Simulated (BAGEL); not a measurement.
# SeF6 (selenium hexafluoride) at HF/def2-SVP (density fitting with cc-pvqz-jkfit)

What is the energy change on altering one bond length of SeF6 (selenium hexafluoride) at HF/def2-SVP (density fitting with cc-pvqz-jkfit)? 

Program for the calculation: BAGEL 1.2.2.

3 further runs of the same task are left out: 2 that didn't finish, 1 set aside as unsound or not needed.

**1. The molecule**

SeF6 has 7 atoms, charge 0, and is taken as a singlet. SMILES: `F[Se](F)(F)(F)(F)F`. The coordinates come from a PBE0-D4/def2-TZVP relaxation.

Bond lengths: F1–Se2 1.689 Å, Se2–F3 1.689 Å, Se2–F4 1.689 Å, Se2–F5 1.689 Å, Se2–F6 1.689 Å, Se2–F7 1.689 Å. Some angles: F1–Se2–F3 90.0°, F1–Se2–F4 90.0°, F1–Se2–F5 90.0°, F1–Se2–F6 180.0°, F1–Se2–F7 90.0°, F3–Se2–F4 90.0°, F3–Se2–F5 180.0°, F3–Se2–F6 90.0°, F3–Se2–F7 90.0°, F4–Se2–F5 90.0°.

**2. A single-point energy at HF/def2-SVP (density fitting with cc-pvqz-jkfit)**

The input, calc.json:

```json
{ "bagel": [

{
  "title": "molecule",
  "basis": "svp",
  "df_basis": "cc-pvqz-jkfit",
  "angstrom": "true",
  "geometry": [
    { "atom": "F", "xyz": [   -0.496650,   -1.587690,   -0.291300 ] },
    { "atom": "Se", "xyz": [    0.000010,   -0.000010,   -0.000010 ] },
    { "atom": "F", "xyz": [    1.393230,   -0.575520,    0.761570 ] },
    { "atom": "F", "xyz": [   -0.815150,   -0.016350,    1.479020 ] },
    { "atom": "F", "xyz": [   -1.393250,    0.575530,   -0.761490 ] },
    { "atom": "F", "xyz": [    0.496640,    1.587700,    0.291240 ] },
    { "atom": "F", "xyz": [    0.815180,    0.016330,   -1.479030 ] }
  ]
},
{
  "title": "hf"
},
{
  "title": "print",
  "file": "orbitals.molden",
  "orbitals": "true"
}

]}
```

Command:

```bash
$ BAGEL_NUM_THREADS=1 BAGEL calc.json > calc.out
```

Output:

```text
* using 1 threads per process

  ===============================================================
  ===============================================================

  *** Geometry ***

  { "atom" : "F", "xyz" : [     -0.938532,     -3.000299,     -0.550477 ] },
  { "atom" : "Se", "xyz" : [      0.000019,     -0.000019,     -0.000019 ] },
  { "atom" : "F", "xyz" : [      2.632823,     -1.087575,      1.439159 ] },
  { "atom" : "F", "xyz" : [     -1.540410,     -0.030897,      2.794943 ] },
  { "atom" : "F", "xyz" : [     -2.632861,      1.087594,     -1.439008 ] },
  { "atom" : "F", "xyz" : [      0.938514,      3.000318,      0.550364 ] },
  { "atom" : "F", "xyz" : [      1.540467,      0.030859,     -2.794962 ] },

  Number of auxiliary basis functions:      854

  Since a DF basis is specified, we compute 2- and 3-index integrals:
    o Being stored without compression. Storage requirement is 0.092 GB

  Number of basis functions:      116
  Number of electrons      :       88

    * METHOD: MOLECULE                             1.46

  *** RHF ***

  === Nuclear Repulsion ===
   828.7044397819

      * DIIS with orbital gradients will be used.

  === RHF iteration (svp) ===
      0      -2995.00840638          0.02351578           0.70
      1      -2995.30793864          0.01604253           0.70
      2      -2995.52700285          0.00085348           0.70
      3      -2995.52812520          0.00033425           0.70
      4      -2995.52828545          0.00004998           0.70
      5      -2995.52829163          0.00001058           0.70
      6      -2995.52829184          0.00000255           0.70
      7      -2995.52829185          0.00000035           0.70
      8      -2995.52829185          0.00000007           0.70
      9      -2995.52829185          0.00000003           0.70
     10      -2995.52829185          0.00000000           0.70
    * SCF iteration converged.

    * Permanent dipole moment:
           (   -0.000054,     0.000063,     0.000069) a.u.

    * METHOD: HF                                   8.58

    * METHOD: PRINT                                0.05

  ===============================================================
```

Wall time 11 s (1 thread of Arm Neoverse N1, shared host); peak memory 0.32 GiB.

**3. The distorted shape, same level**

The input, job.json:

```json
{ "bagel" : [

{
  "title" : "molecule",
  "basis" : "svp",
  "df_basis" : "cc-pvqz-jkfit",
  "angstrom" : true,
  "geometry" : [
    { "atom" : "F", "xyz" : [       1.175256,      -2.278336,       0.622473 ] },
    { "atom" : "Se", "xyz" : [       1.671916,      -0.690656,       0.913763 ] },
    { "atom" : "F", "xyz" : [       3.065136,      -1.266166,       1.675343 ] },
    { "atom" : "F", "xyz" : [       0.856756,      -0.706996,       2.392793 ] },
    { "atom" : "F", "xyz" : [      -1.393250,       0.575530,      -0.761490 ] },
    { "atom" : "F", "xyz" : [       2.168546,       0.897054,       1.205013 ] },
    { "atom" : "F", "xyz" : [       2.487086,      -0.674316,      -0.565257 ] }
  ]
},

{ "title" : "hf" },

{ "title" : "print", "file" : "orbitals.molden", "orbitals" : true }

]}
```

Command:

```bash
$ BAGEL_NUM_THREADS=1 BAGEL job.json > job.out
```

Output:

```text
* using 1 threads per process

  ===============================================================
  ===============================================================

  *** Geometry ***

  { "atom" : "F", "xyz" : [      2.220912,     -4.305431,      1.176303 ] },
  { "atom" : "Se", "xyz" : [      3.159463,     -1.305151,      1.726762 ] },
  { "atom" : "F", "xyz" : [      5.792268,     -2.392707,      3.165939 ] },
  { "atom" : "F", "xyz" : [      1.619034,     -1.336029,      4.521723 ] },
  { "atom" : "F", "xyz" : [     -2.632861,      1.087594,     -1.439008 ] },
  { "atom" : "F", "xyz" : [      4.097958,      1.695186,      2.277145 ] },
  { "atom" : "F", "xyz" : [      4.699911,     -1.274273,     -1.068181 ] },

  Number of auxiliary basis functions:      854

  Since a DF basis is specified, we compute 2- and 3-index integrals:
    o Being stored without compression. Storage requirement is 0.092 GB

  Number of basis functions:      116
  Number of electrons      :       88

    * METHOD: MOLECULE                             1.45

  *** RHF ***

  === Nuclear Repulsion ===
   741.8715313342

      * DIIS with orbital gradients will be used.

  === RHF iteration (svp) ===
      0      -2994.46185999          0.02532622           0.69
      1      -2989.29264043          0.03661712           0.70
      2      -2994.75121959          0.01587324           0.70
      3      -2995.01074749          0.00946387           0.70
      4      -2995.15136290          0.00200634           0.70
      5      -2995.18931052          0.00159873           0.70
      6      -2995.19831751          0.00116183           0.70
      7      -2995.19160019          0.00376256           0.70
      8      -2995.21095101          0.00055718           0.70
      9      -2995.21146399          0.00009274           0.70
     10      -2995.21147609          0.00003997           0.70
     11      -2995.21147876          0.00001046           0.70
     12      -2995.21147901          0.00000511           0.71
     13      -2995.21147908          0.00000236           0.71
     14      -2995.21147909          0.00000069           0.72
     15      -2995.21147909          0.00000044           0.71
     16      -2995.21147909          0.00000016           0.71
     17      -2995.21147909          0.00000008           0.70
     18      -2995.21147909          0.00000003           0.70
     19      -2995.21147909          0.00000001           0.71
     20      -2995.21147909          0.00000001           0.70
    * SCF iteration converged.

    * Permanent dipole moment:
           (   -1.572166,     0.649478,    -0.859195) a.u.

    * METHOD: HF                                  15.61

    * METHOD: PRINT                                0.05

  ===============================================================
```

Wall time 17 s (1 thread of Arm Neoverse N1, shared host); peak memory 0.32 GiB.

**4. What came out**

Level: HF/def2-SVP (density fitting with cc-pvqz-jkfit).

```
                                                          quantity           value
                                         first shape: total energy  -2995.52829 Eh
                                        first shape: dipole moment          0.00 D
                                          first shape: HOMO energy       -18.98 eV
                                          first shape: LUMO energy         1.24 eV
                                        first shape: HOMO–LUMO gap        20.23 eV
                                     distorted shape: total energy  -2995.21148 Eh
                                    distorted shape: dipole moment          4.84 D
                                      distorted shape: HOMO energy       -10.84 eV
                                      distorted shape: LUMO energy        -5.78 eV
                                    distorted shape: HOMO–LUMO gap         5.07 eV
energy change with the Se2–F5 bond stretched from 1.689 to 3.716 Å        8.621 eV
```

What this shows: One bond (distorted shape) is far stretched, which a spin-restricted single reference describes badly; a broken-symmetry solution may lie lower. With the Se2–F5 bond stretched from 1.689 to 3.716 Å the energy rises by 8.62 eV (832 kJ/mol). The first shape isn't relaxed at this level, so the change isn't measured from a minimum. A restricted reference can't describe the breaking bond well at this length.
